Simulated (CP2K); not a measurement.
# CH7BPS− (SMILES CS[BH2-]P) at GFN2-xTB

What is the energy difference between two shapes of CH7BPS− at GFN2-xTB? 

Program for the calculation: CP2K 2026.2.

3 further runs of the same task are left out: 3 set aside as unsound or not needed.

## 1. The molecule

CH7BPS− has 11 atoms, charge -1, and is taken as a singlet. SMILES: `CS[BH2-]P`. The shape is that of a GFN2-xTB optimisation. This is one conformer, not always the lowest.

Bond lengths: C1–S2 1.819 Å, S2–B3 1.929 Å, B3–P4 1.993 Å, C1–H5 1.090 Å, C1–H6 1.089 Å, C1–H7 1.087 Å, B3–H8 1.198 Å, B3–H9 1.202 Å, P4–H10 1.384 Å, P4–H11 1.383 Å. Some angles: C1–S2–B3 99.2°, S2–B3–P4 110.5°, S2–C1–H5 109.1°, S2–C1–H6 109.3°, S2–C1–H7 108.5°, S2–B3–H8 106.9°, S2–B3–H9 108.3°, P4–B3–H8 107.4°, P4–B3–H9 109.8°, B3–P4–H10 99.4°.

## 2. Energy and gradient at GFN2-xTB

molecule.xyz

```xyz
11

C      0.147270     1.770950    -0.217990
S      0.469640     0.913130     1.353030
B     -0.249920    -0.821450     0.911960
P      0.774010    -1.639310    -0.590180
H      0.723090     1.292550    -1.010330
H     -0.915180     1.710030    -0.449380
H      0.449270     2.809920    -0.111370
H     -0.093560    -1.518990     1.873160
H     -1.400430    -0.683500     0.593270
H      0.109700    -1.061580    -1.658580
H     -0.013900    -2.771740    -0.693600
```

mol.inp

```
&GLOBAL
  PROJECT mol
  RUN_TYPE ENERGY_FORCE
  PRINT_LEVEL MEDIUM
&END GLOBAL
&FORCE_EVAL
  METHOD QUICKSTEP
  &DFT
    CHARGE -1
    &QS
      METHOD XTB
      EPS_DEFAULT 1.0E-10
      &XTB
        GFN_TYPE TBLITE
        &TBLITE
          METHOD GFN2
        &END TBLITE
        CHECK_ATOMIC_CHARGES F
      &END XTB
    &END QS
    &POISSON
      PERIODIC NONE
      POISSON_SOLVER ANALYTIC
    &END POISSON
    &SCF
      SCF_GUESS ATOMIC
      EPS_SCF 1.0E-07
      MAX_SCF 150
      ADDED_MOS 8
      &DIAGONALIZATION
        ALGORITHM STANDARD
      &END DIAGONALIZATION
      &MIXING
        METHOD DIRECT_P_MIXING
        ALPHA 0.4
      &END MIXING
      &SMEAR ON
        METHOD FERMI_DIRAC
        ELECTRONIC_TEMPERATURE [K] 300
      &END SMEAR
    &END SCF
    &PRINT
      &MOMENTS
        PERIODIC F
        REFERENCE COM
        MAX_MOMENT 1
      &END MOMENTS
      &MO ON
        ENERGIES T
        OCCUPATION_NUMBERS T
        NDIGITS 6
        &EACH
          QS_SCF 0
        &END EACH
        ADD_LAST NUMERIC
      &END MO
      &HIRSHFELD OFF
      &END HIRSHFELD
    &END PRINT
  &END DFT
  &SUBSYS
    &CELL
      ABC 18.2 21.6 19.5
      PERIODIC NONE
    &END CELL
    &TOPOLOGY
      COORD_FILE_NAME molecule.xyz
      COORD_FILE_FORMAT XYZ
      &CENTER_COORDINATES
      &END CENTER_COORDINATES
    &END TOPOLOGY
  &END SUBSYS
  &PRINT
    &FORCES ON
    &END FORCES
  &END PRINT
&END FORCE_EVAL
```

Run with:

```bash
OMP_NUM_THREADS=1 cp2k.psmp -i mol.inp > mol.out 2>&1
```

Log:

```text
CP2K| version string:                                       CP2K version 2026.2
[...]
 GLOBAL| Method name                                                        CP2K
[...]
 GLOBAL| Run type                                                   ENERGY_FORCE
[...]
                             - Atoms:                                         11
[...]
                             - Spherical basis functions:                     33
[...]
 Number of electrons:                                                         26
[...]
  *** SCF run converged in    16 steps ***
[...]
  Fermi energy:                                                -0.06586226616747
[...]
 TB_DIPOLE| Moment [Debye]          0.18660275       2.37221422      -1.45544461
 TB_DIPOLE| Derivative [a.u.]       0.00000000       0.00000000       0.00000000
[...]
 ENERGY| Total FORCE_EVAL ( QS ) energy [hartree]            -12.948015530396624
 FORCES| Atomic forces [hartree/bohr]
 FORCES|   Atom     x               y               z               |f|
 FORCES|      1 -1.92580953E-05 -1.24575192E-04  9.50854022E-05   1.57895809E-04
 FORCES|      2 -1.00247339E-04  6.44345929E-05 -9.22608629E-05   1.50709696E-04
 FORCES|      3 -8.37871383E-05  6.45884916E-05  1.04942347E-04   1.49012932E-04
 FORCES|      4  5.79761396E-05 -3.96610109E-05 -8.71479859E-05   1.11933016E-04
 FORCES|      5  6.17237777E-06 -1.96292938E-05 -5.02266830E-06   2.11809966E-05
 FORCES|      6  4.98314862E-05  3.55815145E-05  2.22182896E-05   6.51373440E-05
 FORCES|      7  2.99244871E-05  3.34358630E-05  4.00027326E-08   4.48712988E-05
 FORCES|      8  4.42017135E-05 -5.04260233E-06 -1.47774653E-05   4.68784897E-05
 FORCES|      9  3.21452906E-05 -1.89892649E-06 -1.04810101E-05   3.38640990E-05
 FORCES|     10 -2.78166287E-05 -6.71995909E-06 -2.29483422E-05   3.66817270E-05
 FORCES|     11  1.08577064E-05 -5.13477348E-07  1.03522937E-05   1.50107771E-05
 FORCES| Sum    -1.30099179E-16  5.60396998E-17 -1.61342836E-17
 FORCES| Total atomic force                                       1.42571243E-16
[...]
```

Run time: 0.49 s. Hardware: 1 thread of Arm Neoverse N1, shared host; peak memory 0.14 GiB.

## 3. The distorted shape, same level

molecule.xyz

```xyz
11

C      0.149936     1.762728    -0.211475
S      0.461199     0.920027     1.361866
B     -0.227343    -0.789467     0.884236
P      0.798882    -1.635021    -0.641118
H      0.734140     1.290760    -1.017095
H     -0.890000     1.663749    -0.452264
H      0.460107     2.811946    -0.108750
H     -0.127504    -1.530190     1.846175
H     -1.403007    -0.684823     0.576275
H      0.121590    -1.029085    -1.676199
H     -0.029567    -2.789411    -0.687378
```

mol.inp

```
&GLOBAL
 PROJECT_NAME mol
 RUN_TYPE ENERGY_FORCE
 PRINT_LEVEL MEDIUM
&END GLOBAL

&FORCE_EVAL
 METHOD QUICKSTEP
 &DFT
  CHARGE -1
  MULTIPLICITY 1
  &QS
   METHOD XTB
   EPS_DEFAULT 1.0E-10
   &XTB
    GFN_TYPE TBLITE
    &TBLITE
     METHOD GFN2
    &END TBLITE
    CHECK_ATOMIC_CHARGES F
   &END XTB
  &END QS
  ! no periodic images
  &POISSON
   PERIODIC NONE
   POISSON_SOLVER ANALYTIC
  &END POISSON
  ! SCF settings
  &SCF
   SCF_GUESS ATOMIC
   EPS_SCF 1.0E-07
   MAX_SCF 150
   ADDED_MOS 8
   &DIAGONALIZATION
    ALGORITHM STANDARD
   &END DIAGONALIZATION
   &MIXING
    METHOD DIRECT_P_MIXING
    ALPHA 0.4
   &END MIXING
   &SMEAR ON
    METHOD FERMI_DIRAC
    ELECTRONIC_TEMPERATURE [K] 300
   &END SMEAR
  &END SCF
  &PRINT
   &MOMENTS
    PERIODIC F
    REFERENCE COM
    MAX_MOMENT 1
   &END MOMENTS
   &MO ON
    ENERGIES T
    OCCUPATION_NUMBERS T
    NDIGITS 6
    &EACH
     QS_SCF 0
    &END EACH
    ADD_LAST NUMERIC
   &END MO
   &HIRSHFELD OFF
   &END HIRSHFELD
  &END PRINT
 &END DFT
 ! atoms, cell and kinds
 &SUBSYS
  ! box in angstrom
  &CELL
   ABC [angstrom] 18.2 21.6 19.5
   PERIODIC NONE
  &END CELL
  &TOPOLOGY
   COORD_FILE_NAME molecule.xyz
   COORD_FILE_FORMAT XYZ
   &CENTER_COORDINATES
   &END CENTER_COORDINATES
  &END TOPOLOGY
 &END SUBSYS
 ! extra output
 &PRINT
  &FORCES ON
  &END FORCES
 &END PRINT
&END FORCE_EVAL
```

Run with:

```bash
OMP_NUM_THREADS=1 cp2k.psmp -i mol.inp -o mol.out
```

Log:

```text
CP2K| version string:                                       CP2K version 2026.2
[...]
 GLOBAL| Method name                                                        CP2K
[...]
 GLOBAL| Run type                                                   ENERGY_FORCE
[...]
                             - Atoms:                                         11
[...]
                             - Spherical basis functions:                     33
[...]
 Number of electrons:                                                         26
[...]
  *** SCF run converged in    15 steps ***
[...]
  Fermi energy:                                                -0.06769714688480
[...]
 TB_DIPOLE| Moment [Debye]          0.36983605       2.63144924      -1.50621629
 TB_DIPOLE| Derivative [a.u.]       0.00000000       0.00000000       0.00000000
[...]
 ENERGY| Total FORCE_EVAL ( QS ) energy [hartree]            -12.945963199941231
 FORCES| Atomic forces [hartree/bohr]
 FORCES|   Atom     x               y               z               |f|
 FORCES|      1  1.47447901E-02  4.17047958E-03 -4.13359663E-03   1.58709910E-02
 FORCES|      2  2.10521581E-03 -2.68519481E-05  9.25989248E-04   2.30002407E-03
 FORCES|      3 -7.17582152E-03 -1.15344998E-02  3.75996835E-03   1.40951929E-02
 FORCES|      4 -7.66572208E-03 -7.66206139E-03  8.46317836E-03   1.37512133E-02
 FORCES|      5 -8.49821004E-04  1.62460429E-03  5.39367679E-03   5.69677841E-03
 FORCES|      6 -1.04077564E-02  2.84901070E-03 -1.59959781E-03   1.09085731E-02
 FORCES|      7 -4.48945408E-03 -5.98344343E-03 -1.16311961E-03   7.57031310E-03
 FORCES|      8  3.30628238E-03  4.44405427E-03 -4.88128582E-03   7.38295827E-03
 FORCES|      9  6.03515784E-03  1.90900148E-03 -1.78758989E-03   6.57745350E-03
 FORCES|     10 -2.45593793E-03 -1.07529758E-03 -3.13206608E-03   4.12283082E-03
 FORCES|     11  6.85306688E-03  1.12850039E-02 -1.84555690E-03   1.33312384E-02
 FORCES| Sum    -1.17093835E-16 -9.71445147E-17  1.34441069E-16
 FORCES| Total atomic force                                       2.03033061E-16
[...]
```

Run time: 0.5 s. Hardware: 1 thread of Arm Neoverse N1, shared host; peak memory 0.14 GiB.

## 4. Summary of results

Level: GFN2-xTB.

| quantity | value |
| --- | --- |
| first shape: total energy | -12.94802 Eh |
| first shape: HOMO energy | -4.66 eV |
| first shape: LUMO energy | -0.90 eV |
| first shape: HOMO–LUMO gap | 3.77 eV |
| first shape: largest force on an atom | 0.008 eV/Å |
| distorted shape: total energy | -12.94596 Eh |
| distorted shape: HOMO energy | -4.70 eV |
| distorted shape: LUMO energy | -0.95 eV |
| distorted shape: HOMO–LUMO gap | 3.76 eV |
| distorted shape: largest force on an atom | 0.816 eV/Å |
| energy change with the atoms displaced | 0.056 eV |

With the atoms displaced the energy rises by 0.06 eV (5.4 kJ/mol).
